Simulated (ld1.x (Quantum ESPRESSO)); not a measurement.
# Pseudopotential generation for Si: ultrasoft, PBE

Task: generate the file, and judge it by its errors in other configurations, its logarithmic derivatives, its ghosts and its cutoff.

The numbers are computed with ld1.x (Quantum ESPRESSO) 7.5 (PBE, scalar-relativistic, spin-unpolarised reference atom).

## Step 1: Settings

The settings as typed:

| Property | Result |
| --- | --- |
| element | silicon (Si, Z = 14) |
| type | ultrasoft |
| frozen core | [He] |
| valence charge | 12 |
| reference configuration | 2s2 2p6 3s2 3p2 |
| partial waves | 2s (bound): rcut 0.30, rcutus 0.35 bohr; 3s (bound): rcut 0.30, rcutus 0.35 bohr; 2p (bound): rcut 0.80, rcutus 0.95 bohr; 3p (bound): rcut 0.80, rcutus 0.95 bohr |
| local potential | all-electron potential smoothed inside 0.90 bohr (lloc = -1) |
| core correction | a·sin(br)/r model core inside 0.30 bohr |
| augmentation charge | PSQ, inside the norm-conserving radii |

The outer shells as boxes (Hund's rule for the drawing; the calculation is spin-unpolarised):

```
[He] core
2s [↑↓]
2p [↑↓][↑↓][↑↓]
3s [↑↓]
3p [↑ ][↑ ][  ]
```

## Step 2: The generation run

File Si.in:

```
 &input
   title='Si', zed=14., rel=1, dft='PBE', iswitch=3,
   config='[Ne] 3s2 3p2',
   nld=2, rlderiv=1.05, eminld=-12.0, emaxld=5.0, deld=0.04
 /
 &inputp
   pseudotype=3, tm=.true., lloc=-1, rcloc=0.90,
   nlcc=.true., rcore=0.30,
   which_augfun='PSQ', rmatch_augfun_nc=.true.,
   file_pseudopw='Si.UPF', file_wfcaegen='ae.wfc', file_wfcncgen='nc.wfc', file_beta='beta', file_chi='chi', file_wfcusgen='us.wfc'
 /
4
2S  1  0   2.00   0.00  0.30  0.35  0.0
3S  2  0   2.00   0.00  0.30  0.35  0.0
2P  2  1   6.00   0.00  0.80  0.95  0.0
3P  3  1   2.00   0.00  0.80  0.95  0.0
 &test
   configts(1)='2s2 2p6 3s2 3p2'
 /
```

Run with:

```sh
$ ld1.x < Si.in > Si.out
```

What the program wrote to Si.out (without the banner and most projector matrices):

```text
     Program LD1 v.7.5
     --------------------------- All-electron run ----------------------------

     Si
     scalar relativistic calculation

     atomic number is 14.00
     dft =PBE   lsd =0 sic =0 latt =0  beta=0.20 tr2=1.0E-14
     Exchange-correlation= PBE
                           (   1   4   3   4   0   0   0)
     mesh =1141 r(mesh) = 100.57892 a.u. xmin = -7.00 dx = 0.01250
     1 Ry =  13.60569312 eV, c = 137.03599908

     n l     nl                  e(Ry)          e(Ha)          e(eV)
     1 0     1S 1( 2.00)      -131.2640       -65.6320     -1785.9374
     2 0     2S 1( 2.00)       -10.2531        -5.1266      -139.5006
     2 1     2P 1( 6.00)        -7.0235        -3.5117       -95.5594
     3 0     3S 1( 2.00)        -0.7947        -0.3974       -10.8128
     3 1     3P 1( 2.00)        -0.3000        -0.1500        -4.0812

     final scf error:  5.1E-15 reached in  24 iterations

     Etot =    -579.674871 Ry,    -289.837435 Ha,   -7886.878406 eV

     Ekin =     581.106155 Ry,     290.553077 Ha,    7906.352011 eV
     Encl =   -1383.798685 Ry,    -691.899343 Ha,  -18827.540255 eV
     Eh   =     264.316384 Ry,     132.158192 Ha,    3596.207606 eV
     Exc  =     -41.298724 Ry,     -20.649362 Ha,    -561.897768 eV

     normalization and overlap integrals

     s(1S/1S) =  1.000000  <r> =   0.1113  <r2> =    0.0167  r(max) =   0.0723
     s(2S/2S) =  1.000000  <r> =   0.5680  <r2> =    0.3856  r(max) =   0.4543
     s(2P/2P) =  1.000000  <r> =   0.5376  <r2> =    0.3649  r(max) =   0.3861
     s(3S/3S) =  1.000000  <r> =   2.1632  <r2> =    5.4537  r(max) =   1.7967
     s(3P/3P) =  1.000000  <r> =   2.7953  <r2> =    9.4191  r(max) =   2.1672

     ------------------------ End of All-electron run ------------------------

     --------------------- Generating US pseudopotential ---------------------

      Generating local potential from pseudized AE potential:
      Matching radius rcloc =   0.9000

      Local pseudo, rcloc= 0.892 Estimated cut-off energy=    30.05 Ry

      Computing core charge for nlcc:

       r > 0.30 : true rho core
       r < 0.30 : rho core = a sin(br)/r    a=   4.86  b=   9.12

      Integrated core pseudo-charge :   0.20
      Wfc-us  2S rcutus= 0.354  Estimated cut-off energy=   331.95 Ry
      Wfc-us  3S rcutus= 0.354  Estimated cut-off energy=   344.43 Ry
      Wfc-us  2P rcutus= 0.962  Estimated cut-off energy=    89.45 Ry
      Wfc-us  3P rcutus= 0.962  Estimated cut-off energy=   172.20 Ry

     Q pseudized with Bessel functions
     Expected ecutrho=    3356.5046 due to l1=  0   l2=  1

     ------------------- End of pseudopotential generation -------------------

     [... the all-electron block is printed once more ...]


     Computing logarithmic derivative in   1.05624
     Computing logarithmic derivative in   1.05624
     Computing the partial wave expansion
     R is outside the sphere for l=    0 j= 0.00
     R is outside the sphere for l=    0 j= 0.00
     R is outside the sphere for l=    1 j= 0.00
     R is outside the sphere for l=    1 j= 0.00

     ---------------------- Testing the pseudopotential ----------------------

     Si
     scalar relativistic calculation

     atomic number is 14.00   valence charge is 12.00
     dft =PBE   lsd =0 sic =0 latt =0  beta=0.20 tr2=1.0E-14
     mesh =1141 r(mesh) = 100.57892 xmin = -7.00 dx = 0.01250

     n l     nl             e AE (Ry)        e PS (Ry)    De AE-PS (Ry)
     1 0     2S   1( 2.00)      -10.25310      -10.25283       -0.00027
     2 1     2P   1( 6.00)       -7.02349       -7.02318       -0.00031
     2 0     3S   1( 2.00)       -0.79473       -0.79468       -0.00005
     3 1     3P   1( 2.00)       -0.29996       -0.29994       -0.00003

     eps = 4.1E-15  iter =  6

     Etot =    -579.674871 Ry,    -289.837435 Ha,   -7886.878406 eV
     Etotps =  -203.592598 Ry,    -101.796299 Ha,   -2770.018417 eV

     Ekin =      64.346220 Ry,      32.173110 Ha,     875.474922 eV
     Encl =    -398.932257 Ry,    -199.466129 Ha,   -5427.749869 eV
     Ehrt =     144.809850 Ry,      72.404925 Ha,    1970.238385 eV
     Ecxc =     -23.453803 Ry,     -11.726901 Ha,    -319.105243 eV
     (Ecc =      -0.414426 Ry,      -0.207213 Ha,      -5.638551 eV)
     Epseu=       9.637391 Ry,       4.818696 Ha,     131.123387 eV

     ---------------------- End of pseudopotential test ----------------------
```

Run time: 2.3 s. Hardware: 1 thread, shared host. This counts the later configuration tests of the new file too.

All-electron and pseudo partial waves u(r) = r·R(r), from the program's wave files:

| r (bohr) | 3s AE | 3s PS |
| --- | --- | --- |
| 0.047 | 0.1745 | -0.0270 |
| 0.095 | 0.1329 | -0.0626 |
| 0.142 | 0.0184 | -0.1098 |
| 0.190 | -0.1068 | -0.1692 |
| 0.237 | -0.2093 | -0.2312 |
| 0.285 | -0.2834 | -0.2874 |
| 0.332 | -0.3249 | -0.3250 |
| 0.380 | -0.3385 | -0.3385 |
| 0.427 | -0.3284 | -0.3284 |
| 0.475 | -0.2989 | -0.2989 |
| 0.522 | -0.2560 | -0.2560 |
| 0.570 | -0.2018 | -0.2018 |
| 0.617 | -0.1419 | -0.1419 |
| 0.665 | -0.0765 | -0.0765 |
| 0.712 | -0.0104 | -0.0104 |
| 0.760 | 0.0572 | 0.0572 |
| 0.807 | 0.1225 | 0.1225 |
| 0.855 | 0.1869 | 0.1869 |
| 0.902 | 0.2473 | 0.2473 |
| 0.950 | 0.3056 | 0.3056 |
| 0.997 | 0.3590 | 0.3590 |
| 1.045 | 0.4095 | 0.4095 |
| 1.092 | 0.4551 | 0.4551 |
| 1.140 | 0.4975 | 0.4975 |
| 1.187 | 0.5352 | 0.5352 |
| 1.235 | 0.5699 | 0.5699 |

## Step 3: Testing the new file in other configurations

File Si.test.in:

```
 &input
   title='Si', zed=14., rel=1, dft='PBE', iswitch=2,
   config='[Ne] 3s2 3p2'
 /
 &test
   file_pseudo='Si.UPF', nconf=8,
   configts(1)='2s2 2p6 3s2 3p2',
   configts(2)='2s2 2p6 3s2 3p1',
   configts(3)='2s2 2p6 3s2 3p0',
   configts(4)='2s2 2p6 3s1 3p0',
   configts(5)='2s2 2p6 3s1 3p2',
   configts(6)='2s2 2p6 3s2 3p2.3',
   configts(7)='2s1 2p6 3s2 3p2',
   configts(8)='2s2 2p5 3s2 3p2'
 /
```

Run with:

```sh
$ ld1.x < Si.test.in > Si.test.out
```

Si.test.out, the pseudopotential blocks:

```text
     ---------------------- Testing the pseudopotential ----------------------

     Si
     scalar relativistic calculation

     atomic number is 14.00   valence charge is 12.00
     dft =PBE   lsd =0 sic =0 latt =0  beta=0.20 tr2=1.0E-14
     mesh =1141 r(mesh) = 100.57892 xmin = -7.00 dx = 0.01250

     n l     nl             e AE (Ry)        e PS (Ry)    De AE-PS (Ry)
     1 0     2S   1( 2.00)      -10.25310      -10.25283       -0.00027
     2 1     2P   1( 6.00)       -7.02349       -7.02318       -0.00031
     2 0     3S   1( 2.00)       -0.79473       -0.79468       -0.00005
     3 1     3P   1( 2.00)       -0.29996       -0.29994       -0.00003

     eps = 4.1E-15  iter =  6

     Etot =    -579.674871 Ry,    -289.837436 Ha,   -7886.878407 eV
     Etotps =  -203.592598 Ry,    -101.796299 Ha,   -2770.018417 eV

     Ekin =      64.346220 Ry,      32.173110 Ha,     875.474922 eV
     Encl =    -398.932257 Ry,    -199.466129 Ha,   -5427.749869 eV
     Ehrt =     144.809850 Ry,      72.404925 Ha,    1970.238385 eV
     Ecxc =     -23.453803 Ry,     -11.726901 Ha,    -319.105243 eV
     (Ecc =      -0.414426 Ry,      -0.207213 Ha,      -5.638551 eV)
     Epseu=       9.637391 Ry,       4.818696 Ha,     131.123387 eV

     ---------------------- End of pseudopotential test ----------------------

     ---------------------- Testing the pseudopotential ----------------------

     Si
     scalar relativistic calculation

     atomic number is 14.00   valence charge is 12.00
     dft =PBE   lsd =0 sic =0 latt =0  beta=0.20 tr2=1.0E-14
     mesh =1141 r(mesh) = 100.57892 xmin = -7.00 dx = 0.01250

     n l     nl             e AE (Ry)        e PS (Ry)    De AE-PS (Ry)
     1 0     2S   1( 2.00)      -10.95141      -10.94813       -0.00328
     2 1     2P   1( 6.00)       -7.72294       -7.71789       -0.00505  !
     2 0     3S   1( 2.00)       -1.39899       -1.39878       -0.00021
     3 1     3P   1( 1.00)       -0.85670       -0.85659       -0.00011

     eps = 9.0E-15  iter =  8

     Etot =    -579.105988 Ry,    -289.552994 Ha,   -7879.138356 eV
     Etotps =  -203.023745 Ry,    -101.511872 Ha,   -2762.278768 eV
     dEtot_ae =       0.568883 Ry
     dEtot_ps =       0.568854 Ry,   Delta E=       0.000030 Ry

     Ekin =      62.469280 Ry,      31.234640 Ha,     849.937855 eV
     Encl =    -390.571087 Ry,    -195.285543 Ha,   -5313.990349 eV
     Ehrt =     137.076509 Ry,      68.538254 Ha,    1865.020913 eV
     Ecxc =     -22.992645 Ry,     -11.496323 Ha,    -312.830875 eV
     (Ecc =      -0.414426 Ry,      -0.207213 Ha,      -5.638551 eV)
     Epseu=      10.994198 Ry,       5.497099 Ha,     149.583688 eV

     ---------------------- End of pseudopotential test ----------------------

     ---------------------- Testing the pseudopotential ----------------------

     Si
     scalar relativistic calculation

     atomic number is 14.00   valence charge is 12.00
     dft =PBE   lsd =0 sic =0 latt =0  beta=0.20 tr2=1.0E-14
     mesh =1141 r(mesh) = 100.57892 xmin = -7.00 dx = 0.01250

     n l     nl             e AE (Ry)        e PS (Ry)    De AE-PS (Ry)
     1 0     2S   1( 2.00)      -11.81885      -11.80923       -0.00962  !
     2 1     2P   1( 6.00)       -8.59271       -8.57783       -0.01487  !
     2 0     3S   1( 2.00)       -2.09735       -2.09666       -0.00069
     3 1     3P   1( 0.00)       -1.50702       -1.50666       -0.00035

     eps = 1.3E-15  iter =  7

     Etot =    -577.930541 Ry,    -288.965270 Ha,   -7863.145587 eV
     Etotps =  -201.848456 Ry,    -100.924228 Ha,   -2746.288155 eV
     dEtot_ae =       1.744330 Ry
     dEtot_ps =       1.744142 Ry,   Delta E=       0.000188 Ry

     Ekin =      58.687232 Ry,      29.343616 Ha,     798.480475 eV
     Encl =    -380.188388 Ry,    -190.094194 Ha,   -5172.726542 eV
     Ehrt =     128.312187 Ry,      64.156094 Ha,    1745.776246 eV
     Ecxc =     -22.447351 Ry,     -11.223675 Ha,    -305.411765 eV
     (Ecc =      -0.414426 Ry,      -0.207213 Ha,      -5.638551 eV)
     Epseu=      13.787863 Ry,       6.893931 Ha,     187.593430 eV

     ---------------------- End of pseudopotential test ----------------------

     ---------------------- Testing the pseudopotential ----------------------

     Si
     scalar relativistic calculation

     atomic number is 14.00   valence charge is 12.00
     dft =PBE   lsd =0 sic =0 latt =0  beta=0.20 tr2=1.0E-14
     mesh =1141 r(mesh) = 100.57892 xmin = -7.00 dx = 0.01250

     n l     nl             e AE (Ry)        e PS (Ry)    De AE-PS (Ry)
     1 0     2S   1( 2.00)      -12.92701      -12.91665       -0.01036  !
     2 1     2P   1( 6.00)       -9.70312       -9.68795       -0.01517  !
     2 0     3S   1( 1.00)       -2.90231       -2.90138       -0.00093
     3 1     3P   1( 0.00)       -2.26278       -2.26143       -0.00135

     eps = 7.3E-16  iter =  9

     Etot =    -575.433693 Ry,    -287.716847 Ha,   -7829.174246 eV
     Etotps =  -199.352343 Ry,     -99.676172 Ha,   -2712.326805 eV
     dEtot_ae =       4.241178 Ry
     dEtot_ps =       4.240255 Ry,   Delta E=       0.000922 Ry

     Ekin =      57.455726 Ry,      28.727863 Ha,     781.724972 eV
     Encl =    -366.686663 Ry,    -183.343331 Ha,   -4989.026208 eV
     Ehrt =     118.032741 Ry,      59.016371 Ha,    1605.917255 eV
     Ecxc =     -21.784514 Ry,     -10.892257 Ha,    -296.393411 eV
     (Ecc =      -0.414426 Ry,      -0.207213 Ha,      -5.638551 eV)
     Epseu=      13.630367 Ry,       6.815183 Ha,     185.450586 eV

     ---------------------- End of pseudopotential test ----------------------

     ---------------------- Testing the pseudopotential ----------------------

     Si
     scalar relativistic calculation

     atomic number is 14.00   valence charge is 12.00
     dft =PBE   lsd =0 sic =0 latt =0  beta=0.20 tr2=1.0E-14
     mesh =1141 r(mesh) = 100.57892 xmin = -7.00 dx = 0.01250

     n l     nl             e AE (Ry)        e PS (Ry)    De AE-PS (Ry)
     1 0     2S   1( 2.00)      -11.06879      -11.07303        0.00424
     2 1     2P   1( 6.00)       -7.83935       -7.84604        0.00669  !
     2 0     3S   1( 1.00)       -1.45287       -1.45325        0.00038
     3 1     3P   1( 2.00)       -0.90305       -0.90290       -0.00015

     eps = 7.4E-16  iter =  9

     Etot =    -578.559853 Ry,    -289.279926 Ha,   -7871.707807 eV
     Etotps =  -202.477407 Ry,    -101.238703 Ha,   -2754.845459 eV
     dEtot_ae =       1.115019 Ry
     dEtot_ps =       1.115192 Ry,   Delta E=      -0.000173 Ry

     Ekin =      65.705689 Ry,      32.852845 Ha,     893.971447 eV
     Encl =    -388.974127 Ry,    -194.487064 Ha,   -5292.262608 eV
     Ehrt =     135.879809 Ry,      67.939904 Ha,    1848.738978 eV
     Ecxc =     -22.897139 Ry,     -11.448569 Ha,    -311.531441 eV
     (Ecc =      -0.414426 Ry,      -0.207213 Ha,      -5.638551 eV)
     Epseu=       7.808361 Ry,       3.904181 Ha,     106.238165 eV

     ---------------------- End of pseudopotential test ----------------------

     ---------------------- Testing the pseudopotential ----------------------

     Si
     scalar relativistic calculation

     atomic number is 14.00   valence charge is 12.00
     dft =PBE   lsd =0 sic =0 latt =0  beta=0.20 tr2=1.0E-14
     mesh =1141 r(mesh) = 100.57892 xmin = -7.00 dx = 0.01250

     n l     nl             e AE (Ry)        e PS (Ry)    De AE-PS (Ry)
     1 0     2S   1( 2.00)      -10.08378      -10.08392        0.00014
     2 1     2P   1( 6.00)       -6.85402       -6.85438        0.00036
     2 0     3S   1( 2.00)       -0.63967       -0.63964       -0.00002
     3 1     3P   1( 2.30)       -0.15822       -0.15820       -0.00002

     eps = 3.8E-15  iter =  8

     Etot =    -579.743236 Ry,    -289.871618 Ha,   -7887.808558 eV
     Etotps =  -203.660960 Ry,    -101.830480 Ha,   -2770.948525 eV
     dEtot_ae =      -0.068365 Ry
     dEtot_ps =      -0.068362 Ry,   Delta E=      -0.000003 Ry

     Ekin =      64.607108 Ry,      32.303554 Ha,     879.024483 eV
     Encl =    -400.959418 Ry,    -200.479709 Ha,   -5455.330791 eV
     Ehrt =     146.808803 Ry,      73.404402 Ha,    1997.435524 eV
     Ecxc =     -23.565344 Ry,     -11.782672 Ha,    -320.622842 eV
     (Ecc =      -0.414426 Ry,      -0.207213 Ha,      -5.638551 eV)
     Epseu=       9.447891 Ry,       4.723945 Ha,     128.545101 eV

     ---------------------- End of pseudopotential test ----------------------

     ---------------------- Testing the pseudopotential ----------------------

     Si
     scalar relativistic calculation

     atomic number is 14.00   valence charge is 12.00
     dft =PBE   lsd =0 sic =0 latt =0  beta=0.20 tr2=1.0E-14
     mesh =1141 r(mesh) = 100.57892 xmin = -7.00 dx = 0.01250

     n l     nl             e AE (Ry)        e PS (Ry)    De AE-PS (Ry)
     1 0     2S   1( 1.00)      -12.28714      -12.32194        0.03480  !
     2 1     2P   1( 6.00)       -9.11450       -9.16119        0.04669  !
     2 0     3S   1( 2.00)       -1.63713       -1.64472        0.00759  !
     3 1     3P   1( 2.00)       -1.03063       -1.02363       -0.00700  !

     eps = 3.1E-15  iter = 14

     Etot =    -568.426500 Ry,    -284.213250 Ha,   -7733.836523 eV
     Etotps =  -192.329690 Ry,     -96.164845 Ha,   -2616.778747 eV
     dEtot_ae =      11.248371 Ry
     dEtot_ps =      11.262908 Ry,   Delta E=      -0.014537 Ry

     Ekin =      71.979746 Ry,      35.989873 Ha,     979.334334 eV
     Encl =    -370.409356 Ry,    -185.204678 Ha,   -5039.676023 eV
     Ehrt =     125.131242 Ry,      62.565621 Ha,    1702.497273 eV
     Ecxc =     -21.410791 Ry,     -10.705395 Ha,    -291.308646 eV
     (Ecc =      -0.414426 Ry,      -0.207213 Ha,      -5.638551 eV)
     Epseu=       2.379468 Ry,       1.189734 Ha,      32.374316 eV

     ---------------------- End of pseudopotential test ----------------------

     ---------------------- Testing the pseudopotential ----------------------

     Si
     scalar relativistic calculation

     atomic number is 14.00   valence charge is 12.00
     dft =PBE   lsd =0 sic =0 latt =0  beta=0.20 tr2=1.0E-14
     mesh =1141 r(mesh) = 100.57892 xmin = -7.00 dx = 0.01250

     n l     nl             e AE (Ry)        e PS (Ry)    De AE-PS (Ry)
     1 0     2S   1( 2.00)      -12.35730      -12.40649        0.04919  !
     2 1     2P   1( 5.00)       -9.21021       -9.25724        0.04703  !
     2 0     3S   1( 2.00)       -1.63859       -1.65004        0.01145  !
     3 1     3P   1( 2.00)       -1.03303       -1.02231       -0.01072  !

     eps = 6.4E-17  iter = 12

     Etot =    -571.586648 Ry,    -285.793324 Ha,   -7776.832528 eV
     Etotps =  -195.484593 Ry,     -97.742296 Ha,   -2659.703379 eV
     dEtot_ae =       8.088223 Ry
     dEtot_ps =       8.108006 Ry,   Delta E=      -0.019783 Ry

     Ekin =      72.051585 Ry,      36.025792 Ha,     980.311748 eV
     Encl =    -368.979190 Ry,    -184.489595 Ha,   -5020.217627 eV
     Ehrt =     124.444942 Ry,      62.222471 Ha,    1693.159695 eV
     Ecxc =     -21.285074 Ry,     -10.642537 Ha,    -289.598180 eV
     (Ecc =      -0.414426 Ry,      -0.207213 Ha,      -5.638551 eV)
     Epseu=      -1.716856 Ry,      -0.858428 Ha,     -23.359015 eV

     ---------------------- End of pseudopotential test ----------------------
```

Excitation and ionisation energies from 2s2 2p6 3s2 3p2, with the error of the potential.

| valence configuration | charge | ΔE all-electron (eV) | error AE − PS (meV) |
| --- | --- | --- | --- |
| 2s2 2p6 3s2 3p1 | +1 | 7.740 | +0.4 |
| 2s2 2p6 3s2 3p0 | +2 | 23.733 | +2.6 |
| 2s2 2p6 3s1 3p0 | +3 | 57.704 | +13 |
| 2s2 2p6 3s1 3p2 | +1 | 15.171 | -2.4 |
| 2s2 2p6 3s2 3p2.3 | -0.3 | -0.930 | 0.0 |
| 2s1 2p6 3s2 3p2 | +1 | 153.042 | -198 |
| 2s2 2p5 3s2 3p2 | +1 | 110.046 | -269 |

## Step 4: Does it scatter like the atom?

Taken from the files of the generation run. The phase is arctan(r·u′/u) with u = r·R, unwrapped, with energies in Ry. A pole is an energy at which the radial function vanishes at the test radius. The pseudo phase is shifted by a multiple of π to meet the all-electron one at the reference energy. Levels narrower than the energy grid can be missing from the poles. Left out: s, where the overlap operator is not positive , so their phases aren't trusted. The last column is the largest difference on the grid between −1 and +1 Ry.

| channel | radius (bohr) | reference (Ry) | poles AE | poles PS | window around the reference with phases within 0.05 rad (Ry) | largest difference near zero (rad) |
| --- | --- | --- | --- | --- | --- | --- |
| p | 1.06 | -0.30 | -5.77 | -5.77 | the whole range | 0.000 |

Phases (rad) along the scan:

| E (Ry) | p AE | p PS |
| --- | --- | --- |
| -12.00 | 1.198 | 1.197 |
| -11.52 | 1.176 | 1.176 |
| -11.04 | 1.150 | 1.149 |
| -10.56 | 1.115 | 1.115 |
| -10.08 | 1.069 | 1.068 |
| -9.60 | 1.002 | 1.001 |
| -9.12 | 0.897 | 0.896 |
| -8.64 | 0.710 | 0.709 |
| -8.16 | 0.324 | 0.324 |
| -7.68 | -0.391 | -0.392 |
| -7.20 | -1.016 | -1.016 |
| -6.72 | -1.323 | -1.323 |
| -6.24 | -1.479 | -1.479 |
| -5.76 | -1.572 | -1.572 |
| -5.28 | -1.634 | -1.634 |
| -4.80 | -1.680 | -1.680 |
| -4.32 | -1.717 | -1.717 |
| -3.84 | -1.747 | -1.747 |
| -3.36 | -1.774 | -1.774 |
| -2.88 | -1.798 | -1.798 |
| -2.40 | -1.821 | -1.821 |
| -1.92 | -1.843 | -1.843 |
| -1.44 | -1.865 | -1.865 |
| -0.96 | -1.888 | -1.888 |
| -0.48 | -1.911 | -1.911 |
| 0.00 | -1.936 | -1.936 |
| 0.48 | -1.962 | -1.962 |
| 0.96 | -1.991 | -1.991 |
| 1.44 | -2.023 | -2.023 |
| 1.92 | -2.058 | -2.059 |
| 2.40 | -2.099 | -2.099 |
| 2.88 | -2.145 | -2.146 |
| 3.36 | -2.199 | -2.200 |
| 3.84 | -2.262 | -2.264 |
| 4.32 | -2.338 | -2.341 |
| 4.80 | -2.428 | -2.433 |

## Step 5: Cutoff and ghost test in a Bessel basis

This step uses the generator's waves and projectors in a separate script. Basis: spherical Bessel functions vanishing at 20 bohr, q² up to the cutoff; potential fixed at the reference.

No cutoffs are read. The overlap operator is not positive in s (lowest eigenvalue -0.651), so the test is not defined there. The ghost test is not conclusive.

## Step 6: Summary of results

| quantity | value |
| --- | --- |
| cutoffs | not determined |
| bound ghosts | not determined |
| largest test error (AE − PS) | -269 meV, for 2s2 2p5 3s2 3p2 |
| largest phase difference near zero energy, channels read | 0.000 rad |
| lowest eigenvalue of the overlap (Bessel basis) | -0.651 (s) |
| density cutoff estimated by the generator | 3357 Ry |

In words: The overlap operator is not positive definite in s, so a plane-wave run would break down once the basis is large enough. The worst unpolarised test, 2s2 2p5 3s2 3p2, is off by 269 meV on 110.0 eV; by total energies transferability rates as fair for so large an energy. That test lies far up in energy; among those under 40 eV, nearer to bonding, the largest error is 2.6 meV. No cutoffs are read. Ghosts could not be judged. Near zero energy the phases of the channels with partial waves that could be evaluated agree within 0.001 rad. All of this concerns the isolated atom, not yet a solid.
